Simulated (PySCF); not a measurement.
# MoI4−: ligand-field states, part 3 of 3

PySCF 2.14.0. Atoms count from 0. Earlier steps stand in the parts before.

## (9) Ligand-field states: state-averaged CASSCF (angle to the S4 axis at 90°)

The job: settings as JSON, then the geometry in Å.

```
{"job": {"kind": "lf", "basis": {"metal": "x2c-TZVPall", "ligand": "x2c-SVPall"}, "nevpt": true, "reuse": true}, "charge": -1, "metal": "Mo", "open_shell": "d3"}
Mo     0.000000     0.000000     0.000000
I      1.859691     1.859691     0.000000
I     -1.859691    -1.859691     0.000000
I     -1.859691     1.859691     0.000000
I      1.859691    -1.859691     0.000000
```

Level: state-averaged CASSCF of the metal d shell, SC-NEVPT2 on the averaged canonical orbitals, state-interaction spin-orbit coupling.

The program printed:

```text
basis functions 207, electrons 255, active (3e, 5o)
start from the orbitals of the previous structure
stage 1: DIIS on the effective Fock matrix, level shift 0.30
cycle   1  E = -32490.5922355805  dE = -3.249e+04  max|g| = 1.234e+01
cycle   2  E = -32494.2062179080  dE = -3.614e+00  max|g| = 7.474e-01
cycle   3  E = -32494.5635815322  dE = -3.574e-01  max|g| = 3.575e-01
cycle   4  E = -32494.6358479902  dE = -7.227e-02  max|g| = 1.050e-01
cycle   5  E = -32494.6520713426  dE = -1.622e-02  max|g| = 7.898e-02
cycle   6  E = -32494.6588432772  dE = -6.772e-03  max|g| = 4.548e-02
cycle   7  E = -32494.6608012944  dE = -1.958e-03  max|g| = 3.035e-02
cycle   8  E = -32494.6617962271  dE = -9.949e-04  max|g| = 2.033e-02
cycle   9  E = -32494.6621846858  dE = -3.885e-04  max|g| = 1.236e-02
cycle  10  E = -32494.6623525353  dE = -1.678e-04  max|g| = 7.287e-03
cycle  11  E = -32494.6624131109  dE = -6.058e-05  max|g| = 4.602e-03
cycle  12  E = -32494.6624441035  dE = -3.099e-05  max|g| = 3.128e-03
cycle  13  E = -32494.6624556429  dE = -1.154e-05  max|g| = 2.948e-03
cycle  14  E = -32494.6624629776  dE = -7.335e-06  max|g| = 2.824e-03
cycle  15  E = -32494.6624659631  dE = -2.986e-06  max|g| = 2.540e-03
cycle  16  E = -32494.6624663246  dE = -3.615e-07  max|g| = 2.530e-03
cycle  17  E = -32494.6624666708  dE = -3.461e-07  max|g| = 2.472e-03
cycle  18  E = -32494.6624683378  dE = -1.667e-06  max|g| = 2.369e-03
cycle  19  E = -32494.6624704804  dE = -2.143e-06  max|g| = 2.180e-03
cycle  20  E = -32494.6624697416  dE =  7.388e-07  max|g| = 2.241e-03
cycle  21  E = -32494.6624679167  dE =  1.825e-06  max|g| = 2.310e-03
cycle  22  E = -32494.6624650698  dE =  2.847e-06  max|g| = 2.442e-03
cycle  23  E = -32494.6624598366  dE =  5.233e-06  max|g| = 2.714e-03
cycle  24  E = -32494.6624514828  dE =  8.354e-06  max|g| = 3.149e-03
cycle  25  E = -32494.6624342348  dE =  1.725e-05  max|g| = 4.087e-03
cycle  26  E = -32494.6624022606  dE =  3.197e-05  max|g| = 5.496e-03
stage 2: quasi-Newton rotations from the point of smallest gradient
cycle  28  E = -32494.6624825959  dE = -1.212e-05  max|g| = 8.460e-04
cycle  29  E = -32494.6624852284  dE = -2.633e-06  max|g| = 5.744e-04
cycle  30  E = -32494.6624854716  dE = -2.432e-07  max|g| = 4.465e-04
cycle  31  E = -32494.6624857221  dE = -2.505e-07  max|g| = 5.752e-05
cycle  32  E = -32494.6624857327  dE = -1.060e-08  max|g| = 2.177e-05
cycle  33  E = -32494.6624857355  dE = -2.805e-09  max|g| = 6.317e-06
converged average energy = -32494.6624857355

 mult deg   label        CASSCF/cm-1   NEVPT2/cm-1
   4   2   4Eg                 0.0           0.0
   4   1   4A2g             1276.7         832.7
   2   1   2B2g             8352.3        4599.3
   4   1   4B1g             3001.7        5846.2
   2   2   2Eg              9611.7        7766.3
   2   2   2Eg             11356.8       10008.9
   2   1   2A1g            11726.4       10377.1
   2   1   2A2g            11198.8       10587.2
   2   1   2B2g            12041.5       10868.8
   2   1   2B1g            12068.8       11751.1
   2   2   2Eg             12937.2       13207.5
   2   2   2Eg             16650.8       14062.2
   2   1   2A1g            13710.6       14433.4
   2   2   2G              16814.0       16805.1
   2   1   2A1g            26509.9       23171.7
   2   1   2B2g            27054.2       25053.6
   2   2   2Eg             28004.5       25976.2
   4   2   4Eg             24378.6       27853.4
   4   1   4A2g            28603.9       30355.3
   2   1   2B1g            32427.4       32081.4
   4   1   4B2g            28170.2       34115.1
   2   2   2Eg             34547.6       35875.7
   2   1   2A2g            35374.5       37024.1
   2   2   2Eg             36829.2       37183.9
   2   1   2A2g            37417.7       39124.1
   4   2   4Eg             37952.4       40848.9
   2   1   2B2g            38920.2       41975.8
   2   1   2A1g            41705.2       44169.4
   2   1   2A2g            43262.7       44250.7
   2   2   2Eg             45390.5       47270.7
   2   1   2B1g            47735.1       49077.5
   2   2   2Eg             49313.4       50261.0
   2   1   2B1g            64445.5       61654.6
   2   1   2A1g            63595.6       64183.1
   2   2   2Eg             72992.7       74629.1
   2   1   2B2g            84372.9       82580.0

spin-orbit levels / cm-1
      0.00  x2  4Eg 0.95
    212.81  x2  4Eg 0.89 4A2g 0.11
    270.38  x2  4Eg 0.75 4A2g 0.24
    727.41  x2  4Eg 0.98
   1394.61  x2  4A2g 0.86 4Eg 0.12
   1656.13  x2  4A2g 0.73 4Eg 0.26
   5071.42  x2  2B2g 0.94
   6190.89  x2  4B1g 0.94 2Eg 0.04
   6346.92  x2  4B1g 0.94 2Eg 0.03
   8290.65  x2  2Eg 0.89 4B1g 0.04 2A2g 0.03
   8291.43  x2  2Eg 0.92
  10324.01  x2  2Eg 0.73 2A2g 0.20
  10438.80  x2  2Eg 0.95 2B1g 0.04
  10840.37  x2  2A1g 0.86 2A2g 0.08 2Eg 0.03
  11248.07  x2  2B2g 0.93 2Eg 0.04
  11482.30  x2  2A2g 0.68 2Eg 0.24 2A1g 0.07
  12353.09  x2  2B1g 0.91 2Eg 0.03 2Eg 0.03
  13677.88  x2  2Eg 0.93 2B1g 0.03
  13680.07  x2  2Eg 0.68 2A1g 0.15 2Eg 0.14
  14474.20  x2  2Eg 0.72 2Eg 0.21 2A1g 0.04
  14916.46  x2  2Eg 0.93 2B2g 0.04
  15241.86  x2  2A1g 0.80 2Eg 0.13 2Eg 0.06
  17405.57  x2  2G 0.98
  17428.46  x2  2G 0.97
  23762.12  x2  2A1g 0.99
  25505.16  x2  2B2g 0.90 2Eg 0.10
  26406.38  x2  2Eg 0.99
  26850.99  x2  2Eg 0.90 2B2g 0.09
  27960.83  x2  4Eg 0.97
  28168.81  x2  4Eg 0.97
```

It took 74 s on 1 thread of Arm Neoverse V1, shared host; peak memory 0.71 GiB.

Warnings kept with the result: strongly covalent, metal-shell active space is small for this complex.

In short:

| quantity | value |
| --- | --- |
| spin-orbit constant ζ | 443 cm⁻¹ |

Powder susceptibility:

| T (K) | χT (cm³ K/mol) | μ(eff) |
| --- | --- | --- |
| 2 | 0.566 | 2.13 |
| 20 | 0.609 | 2.21 |
| 100 | 0.790 | 2.51 |
| 300 | 1.096 | 2.96 |

## (10) Ligand field across the series

From the NEVPT2 states (cm⁻¹; the spread is that of the fitted one-electron ligand-field levels):

| step | setting | ground state | next state | orbital spread | Racah B | ζ | μ(eff), 300 K |
| --- | --- | --- | --- | --- | --- | --- | --- |
| 2 | as given | 4T1 | 2E at 1747 | 8361 | 410 | 363 | 3.55 |
| 3 | angle to the S4 axis at 45 | 4A2 | 2B1 at 6342 | 12166 | 404 | 364 | 3.78 |
| 4 | angle to the S4 axis at 50 | 4A2 | 4E at 4021 | 10187 | 410 | 363 | 3.75 |
| 5 | angle to the S4 axis at 60 | 4E | 2B1 at 2904 | 12301 | 412 | 364 | 3.68 |
| 6 | angle to the S4 axis at 65 | 4E | 2B1 at 3684 | 16426 | 440 | 369 | 3.67 |
| 7 | angle to the S4 axis at 72 | 4E | 2B1 at 4373 | 23392 | 480 | 386 | 3.52 |
| 8 | angle to the S4 axis at 80 | 4E | 4A2 at 2256 | 31369 | 506 | 417 | 3.23 |
| 9 | angle to the S4 axis at 90 | 4Eg | 4A2g at 833 | 36697 | 529 | 443 | 2.96 |

## (11) Summary of results

The summary covers parts 1 to 3.

| quantity | value |
| --- | --- |
| spin-orbit constant ζ (step 2, state-averaged CASSCF) | 363 cm⁻¹ |
| ground multiplicity, μ(eff) at 300 K (step 2, 4 donors at 2.63 Å) | 4, 3.55 μB |
| ground multiplicity, μ(eff) at 300 K (step 3, 4 donors at 2.63 Å) | 4, 3.78 μB |
| ground multiplicity, μ(eff) at 300 K (step 4, 4 donors at 2.63 Å) | 4, 3.75 μB |
| ground multiplicity, μ(eff) at 300 K (step 5, 4 donors at 2.63 Å) | 4, 3.68 μB |
| ground multiplicity, μ(eff) at 300 K (step 6, 4 donors at 2.63 Å) | 4, 3.67 μB |
| ground multiplicity, μ(eff) at 300 K (step 7, 4 donors at 2.63 Å) | 4, 3.52 μB |
| ground multiplicity, μ(eff) at 300 K (step 8, 4 donors at 2.63 Å) | 4, 3.23 μB |
| ground multiplicity, μ(eff) at 300 K (step 9, 4 donors at 2.63 Å) | 4, 2.96 μB |

In words: In step 2 ζ is 46 % of the free ion's 788 cm⁻¹: an effective value, diluted by mixing with the ligands. In step 2, χT goes from 0.76 at 2 K to 1.58 cm³ K/mol at 300 K, as higher levels fill or mix in. The spread of the ligand-field levels runs from 8361 cm⁻¹ (as given) to 36697 cm⁻¹ (angle to the S4 axis at 90); μ(eff) at 300 K: 2.96 to 3.78 μB. The bonding is strongly covalent, and an active space of the metal's shell alone is small for it, so these values are rough.
